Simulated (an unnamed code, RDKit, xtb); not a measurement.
# Isomers of C4H6F2SSi, a sample narrowed down

Which of a sample of isomers of C4H6F2SSi is the most stable in the gas at 298.15 K, and what are its properties? The sample is small against all isomers, and the most stable one of this formula need not be in it.

The funnel: GFN2-xTB relaxations, single points with a density functional, relaxations at r2SCAN-D4/def2-SVP, harmonic vibrations (at GFN2-xTB), and a last energy at a higher level. All values are calculated.

## (1) Drawing up candidates

Isomers were taken from a list of plausible structures; this is a sample, not all of them. That gives 4 candidates.

```csv
label,SMILES,spin
c494,FC1=C(F)[SiH2]SCC1,singlet
c617,C=C[Si@@H]1[C@H](F)S[C@@H]1F,singlet
c799,FC1=CS[SiH2]C[C@@H]1F,singlet
c973,FC(F)C1=C[SiH2]CS1,singlet
```

Candidates are built by distance geometry, with a force field where one applies, in up to four conformers (letters a to d).

## (2) Cheap relaxation of all starts

All 6 starts are relaxed the same way. One of them, c799a (taken from a list of plausible isomers, embedded by distance geometry and MMFF94), in full:

start.xyz

```xyz
14
c799a
C     -2.959470     1.499141    -0.243611
C     -2.786246     1.657527    -1.530309
C     -0.898944     0.019194     0.314592
C     -2.300544     0.478926     0.702594
F     -3.886501     2.290893     0.289789
F     -3.065851    -0.577809     0.861132
S     -1.721446     0.764281    -2.647157
Si    -0.856052    -0.761773    -1.407618
H     -3.397051     2.398366    -2.061158
H      0.562952    -0.974367    -1.820591
H     -1.634542    -1.996627    -1.496557
H     -0.194478     0.839769     0.317271
H     -0.635511    -0.713176     1.037234
H     -2.228284     1.016763     1.672755
```

Run with:

```bash
$ xtb start.xyz --gfn 2 --opt
```

Log, shortened:

```text
* xtb version 6.7.1
[...]
          :  # basis functions                  50          :
[...]
          :  # electrons                        46          :
[...]
          :  Hamiltonian                  GFN2-xTB          :
[...]
          :  net charge                          0          :
          :  unpaired electrons                  0          :
[...]
   *** convergence criteria satisfied after 13 iterations ***
[...]
   *** GEOMETRY OPTIMIZATION CONVERGED AFTER 16 ITERATIONS ***
[...]
   *** convergence criteria satisfied after 3 iterations ***
[...]
         ::                     SUMMARY                     ::
         :::::::::::::::::::::::::::::::::::::::::::::::::::::
         :: total energy             -26.068861420145 Eh    ::
         :: gradient norm              0.000818106490 Eh/a0 ::
         :: HOMO-LUMO gap              3.695385936672 eV    ::
         ::.................................................::
         :: SCC energy               -26.284074933485 Eh    ::
         :: -> isotropic ES            0.045247018735 Eh    ::
         :: -> anisotropic ES         -0.000146318162 Eh    ::
         :: -> anisotropic XC         -0.004491080342 Eh    ::
         :: -> dispersion             -0.012274716021 Eh    ::
         :: repulsion energy           0.215213513340 Eh    ::
         :: add. restraining           0.000000000000 Eh    ::
         :: total charge              -0.000000000000 e     ::
         :::::::::::::::::::::::::::::::::::::::::::::::::::::
[...]
        23        2.0000           -0.3836986             -10.4410 (HOMO)
        24                         -0.2478957              -6.7456 (LUMO)
[...]
     #   Z          covCN         q      C6AA      α(0)
     1   6          2.779     0.121    25.322     8.242
     2   6          2.887    -0.008    28.221     8.709
     3   6          3.704    -0.167    23.905     6.990
     4   6          3.694     0.141    18.464     6.148
     5   9          0.788    -0.229    11.534     4.012
     6   9          0.785    -0.258    11.855     4.067
     7  16          1.880    -0.254   151.945    20.747
     8  14          3.623     0.510    97.532    18.950
     9   1          0.926     0.082     1.953     2.186
    10   1          0.920    -0.058     4.292     3.240
    11   1          0.920    -0.030     3.634     2.981
    12   1          0.925     0.045     2.388     2.417
    13   1          0.925     0.043     2.409     2.427
    14   1          0.924     0.060     2.196     2.317
[...]
     #   Z sym  total        # sym  WBO       # sym  WBO       # sym  WBO
 ---------------------------------------------------------------------------
     1   6      3.872 --     2      1.782     4      0.995     5      0.942
                             7      0.109
     2   6      3.970 --     1      1.782     7      1.107     9      0.955
     3   6      3.976 --     4      1.008    13      0.983    12      0.977
                             8      0.868
     4   6      3.903 --     3      1.008     1      0.995    14      0.959
                             6      0.907
     5   9      1.081 --     1      0.942
     6   9      1.011 --     4      0.907
     7  16      2.286 --     2      1.107     8      0.910     1      0.109
     8  14      3.600 --     7      0.910    11      0.884    10      0.882
                             3      0.868
     9   1      0.993 --     2      0.955
[...]
molecular dipole:
                 x           y           z       tot (Debye)
 q only:        1.380      -0.624      -0.160
   full:        1.258      -0.378       0.392       3.485
molecular quadrupole (traceless):
[...]
          | TOTAL ENERGY              -26.068861420145 Eh   |
          | GRADIENT NORM               0.000818106490 Eh/α |
          | HOMO-LUMO GAP               3.695385936672 eV   |
           -------------------------------------------------
[...]
```

## (3) Distinct minima at GFN2-xTB

6 of the 6 relaxations converged; 1 ended on a minimum already found. 5 distinct structures remain:

```csv
label,start,SMILES after,spin,energy (kcal/mol)
c799a,drawn,FC1=CS[SiH2]C[C@@H]1F,singlet,0.0
c494a,drawn,FC1=C(F)[SiH2]SCC1,singlet,2.1
c973a,drawn,FC(F)C1=C[SiH2]CS1,singlet,22.4
c973b,drawn,FC(F)C1=C[SiH2]CS1,singlet,24.2
c617a,drawn,C=C[Si@@H]1[C@H](F)S[C@@H]1F,singlet,54.9
```

## (4) Single points on the low minima

A choice of the minima (the low ones first, few conformers of a pattern, up to a cap) and the lowest that fell apart get a single point at r2SCAN-D4/def2-SVP on the tight-binding geometry, and one at HF/STO-3G for comparison. The lowest singlets are also tried as triplets at the same geometry (label ending in t). The first, c799a:

input.yaml

```yaml
basis:
  gaussian: {orbitals: def2-SVP}
crystal:
  periodic: [false, false, false]
  atoms:
    - {symbol: C, position_ang: [-2.876737, 1.512498, -0.239419]}
    - {symbol: C, position_ang: [-2.783552, 1.614251, -1.561151]}
    - {symbol: C, position_ang: [-0.898658, 0.080255, 0.333106]}
    - {symbol: C, position_ang: [-2.335227, 0.451027, 0.667357]}
    - {symbol: F, position_ang: [-3.549710, 2.492660, 0.423781]}
    - {symbol: F, position_ang: [-3.108973, -0.702010, 0.536407]}
    - {symbol: S, position_ang: [-1.978323, 0.541911, -2.670389]}
    - {symbol: Si, position_ang: [-0.876329, -0.784876, -1.359623]}
    - {symbol: H, position_ang: [-3.256614, 2.444886, -2.061119]}
    - {symbol: H, position_ang: [0.475202, -0.810216, -1.899782]}
    - {symbol: H, position_ang: [-1.550210, -2.074560, -1.333153]}
    - {symbol: H, position_ang: [-0.289095, 0.983063, 0.337674]}
    - {symbol: H, position_ang: [-0.513867, -0.582495, 1.106723]}
    - {symbol: H, position_ang: [-2.459876, 0.774713, 1.707955]}
hamiltonian: {xc: r2scan, dispersion: d4}
scf: {lower_state_search: off}
```

Run with:

```bash
$ dft run input.yaml --threads 4 --pin off --max-ram 7830MiB --events-out events.jsonl --progress --plain --runs-dir runs
```

Log, shortened:

```text
Warning: RAYON_NUM_THREADS=4 ignored (pool sized by the plan → 4); use --threads N
Functional definition: r2SCAN
  name "r2SCAN"
[...]
1677 factors; their error is unknown
[...]
mean field -28372.99994907 eV, -1042.6885162182 hartree, gradient 9.0e-6 eV, S^2 0.000000; 0 other end points of the search recorded, 0 dependent functions left out
reference -28372.99995875 eV, -1042.6885165739 hartree; 39, 39 occupied and 111, 111 virtual orbitals, 1677 factors
Total energy: -28373.11250511 eV, -1042.6926525764 hartree
Checks for a lower state left out: stability, starts, cluster_reference, orbital_swaps, neighbouring_geometries, increment
```

Wall time 4.2 s (4 threads of Arm Neoverse N1, shared host); peak memory 0.21 GiB.

Relative energies in kcal/mol, each column from its lowest structure that stays in one piece:

```csv
label,SMILES,spin,GFN2-xTB,HF/STO-3G,r2SCAN-D4/def2-SVP
c799a,FC1=CS[SiH2]C[C@@H]1F,singlet,0.0,1.1,0.0
c494a,FC1=C(F)[SiH2]SCC1,singlet,2.1,0.0,2.4
c973b,FC(F)C1=C[SiH2]CS1,singlet,24.2,7.7,8.5
c973a,FC(F)C1=C[SiH2]CS1,singlet,22.4,8.4,9.1
c799at,FC1=CS[SiH2]C[C@@H]1F,triplet,–,–,79.8
c973bt,FC(F)C1=C[SiH2]CS1,triplet,–,–,83.7
c494at,FC1=C(F)[SiH2]SCC1,triplet,–,–,94.1
```

## (5) Relaxing the best candidates

3 candidates are relaxed at r2SCAN-D4/def2-SVP (chosen among the lowest in one piece). The first, c799a:

Changes to input.yaml since step 4:

```diff
@@ -19,3 +19,4 @@
     - {symbol: H, position_ang: [-2.459876, 0.774713, 1.707955]}
-hamiltonian: {xc: r2scan, dispersion: d4}
-scf: {lower_state_search: off}
+hamiltonian: {xc: {name: r2SCAN}, dispersion: d4}
+scf: {lower_state_search: "off"}
+relax: {f_tol: 0.006}
```

Run with:

```bash
$ dft run input.yaml --threads 4 --pin off --max-ram 7830MiB --events-out events.jsonl --progress --plain --runs-dir runs
```

Log, shortened:

```text
Warning: RAYON_NUM_THREADS=4 ignored (pool sized by the plan → 4); use --threads N
[...]
Functional definition: r2SCAN
  name "r2SCAN"
[...]
1677 factors; their error is unknown
[...]
mean field -28372.99994778 eV, -1042.6885161708 hartree, gradient 5.3e-6 eV, S^2 0.000000; 0 other end points of the search recorded, 0 dependent functions left out
[...]
reference -28372.99995746 eV, -1042.6885165266 hartree; 39, 39 occupied and 111, 111 virtual orbitals, 1677 factors
relax step   1: F+E_penalty+E_count = -28373.11249414 eV  Δ(F+E_penalty+E_count) = +0.000e0 eV  max|allowed force component| = 1.043e0 eV/Å  Δτ_max = 0.0000 Å  (20 SCF iters, accepted)
[...]
relax step   4: F+E_penalty+E_count = -28373.21317927 eV  Δ(F+E_penalty+E_count) = -3.937e-3 eV  max|allowed force component| = 6.006e-2 eV/Å  Δτ_max = 0.0327 Å  (22 SCF iters, accepted)
[...]
Atom 5 at    -3.096536    -0.606662     0.897604 Å, force     0.000861     0.001218    -0.000494 eV/Å
Atom 6 at    -1.594143     0.863158    -2.677679 Å, force     0.003954    -0.002978    -0.002501 eV/Å
Atom 7 at    -0.881226    -0.731561    -1.400877 Å, force     0.000140     0.000317     0.000667 eV/Å
Atom 8 at    -3.372651     2.369434    -2.071493 Å, force    -0.001756     0.001999     0.000911 eV/Å
Atom 9 at     0.493138    -1.061597    -1.868602 Å, force     0.001041    -0.000077    -0.000047 eV/Å
Atom 10 at    -1.754948    -1.934805    -1.484238 Å, force    -0.000776    -0.000309     0.000025 eV/Å
Atom 11 at    -0.194709     0.896977     0.311583 Å, force     0.000106    -0.000440     0.000261 eV/Å
Atom 12 at    -0.543202    -0.671422     1.075997 Å, force     0.000356    -0.001137    -0.000086 eV/Å
Atom 13 at    -2.254709     1.043257     1.687866 Å, force     0.000256     0.000174    -0.000164 eV/Å
Dipole moment:     0.446121    -0.000981     0.140854 e Å
Checks for a lower state left out: stability, starts, cluster_reference, orbital_swaps, neighbouring_geometries, increment
```

Run time: 69 s. Hardware: 4 threads of Arm Neoverse N1, shared host; peak memory 0.22 GiB.

Energy change by step (eV): 0.0000, -0.0842, -0.0967, -0.1007, -0.1053, -0.1101, -0.1154, -0.1200, -0.1222, -0.1241, -0.1249, -0.1253, -0.1254, -0.1254, -0.1254.

After the run. Bond lengths: C1–C2 1.345 Å, C1–C4 1.495 Å, C3–C4 1.521 Å, C1–F5 1.351 Å, C4–F6 1.402 Å, C2–S7 1.763 Å, C3–Si8 1.882 Å, S7–Si8 2.164 Å, C2–H9 1.096 Å, Si8–H10 1.489 Å, Si8–H11 1.489 Å, C3–H12 1.104 Å, C3–H13 1.103 Å, C4–H14 1.106 Å. Some angles: C1–C2–S7 130.7°, C2–C1–C4 130.9°, C2–C1–F5 117.6°, C4–C1–F5 111.5°, C1–C4–C3 115.2°, C1–C4–F6 108.7°, C3–C4–F6 108.2°, C4–C3–Si8 112.1°, C2–S7–Si8 99.4°, C3–Si8–S7 103.4°.

## (6) Ranking at r2SCAN-D4/def2-SVP

```csv
label,spin,r2SCAN-D4/def2-SVP (kcal/mol),"r2SCAN-D4/def2-SVP, relaxed (kcal/mol)",time
c799a,singlet,0.0,0.0,69 s
c494a,singlet,2.4,3.1,50 s
c973b,singlet,8.5,9.6,26 s
```

c799a: Bond lengths: C1–C2 1.345 Å, C1–C4 1.495 Å, C3–C4 1.521 Å, C1–F5 1.351 Å, C4–F6 1.402 Å, C2–S7 1.763 Å, C3–Si8 1.882 Å, S7–Si8 2.164 Å, C2–H9 1.096 Å, Si8–H10 1.489 Å, Si8–H11 1.489 Å, C3–H12 1.104 Å, C3–H13 1.103 Å, C4–H14 1.106 Å. Some angles: C1–C2–S7 130.7°, C2–C1–C4 130.9°, C2–C1–F5 117.6°, C4–C1–F5 111.5°, C1–C4–C3 115.2°, C1–C4–F6 108.7°, C3–C4–F6 108.2°, C4–C3–Si8 112.1°, C2–S7–Si8 99.4°, C3–Si8–S7 103.4°.

c494a: Bond lengths: C1–C2 1.346 Å, C1–C4 1.495 Å, C3–C4 1.522 Å, C1–F5 1.341 Å, C2–F6 1.355 Å, C3–S7 1.846 Å, C2–Si8 1.875 Å, S7–Si8 2.143 Å, Si8–H9 1.489 Å, Si8–H10 1.494 Å, C3–H11 1.103 Å, C3–H12 1.100 Å, C4–H13 1.106 Å, C4–H14 1.106 Å. Some angles: C1–C2–F6 118.4°, C1–C2–Si8 125.6°, F6–C2–Si8 115.9°, C2–C1–C4 127.6°, C2–C1–F5 119.4°, C4–C1–F5 113.0°, C1–C4–C3 115.5°, C4–C3–S7 114.3°, C3–S7–Si8 96.3°, C2–Si8–S7 104.7°.

c973b: Bond lengths: C1–C2 1.507 Å, C2–C3 1.354 Å, C1–F5 1.359 Å, C1–F6 1.359 Å, C2–S7 1.762 Å, C4–S7 1.832 Å, C3–Si8 1.857 Å, C4–Si8 1.911 Å, C1–H9 1.105 Å, C3–H10 1.095 Å, Si8–H11 1.495 Å, Si8–H12 1.495 Å, C4–H13 1.101 Å, C4–H14 1.101 Å. Some angles: C1–C2–C3 122.9°, C1–C2–S7 114.4°, C3–C2–S7 122.7°, C2–C1–F5 110.4°, C2–C1–F6 110.5°, F5–C1–F6 107.1°, C2–C3–Si8 113.1°, C2–S7–C4 98.0°, S7–C4–Si8 108.8°, C3–Si8–C4 97.4°.

[end of part 1 of 2]
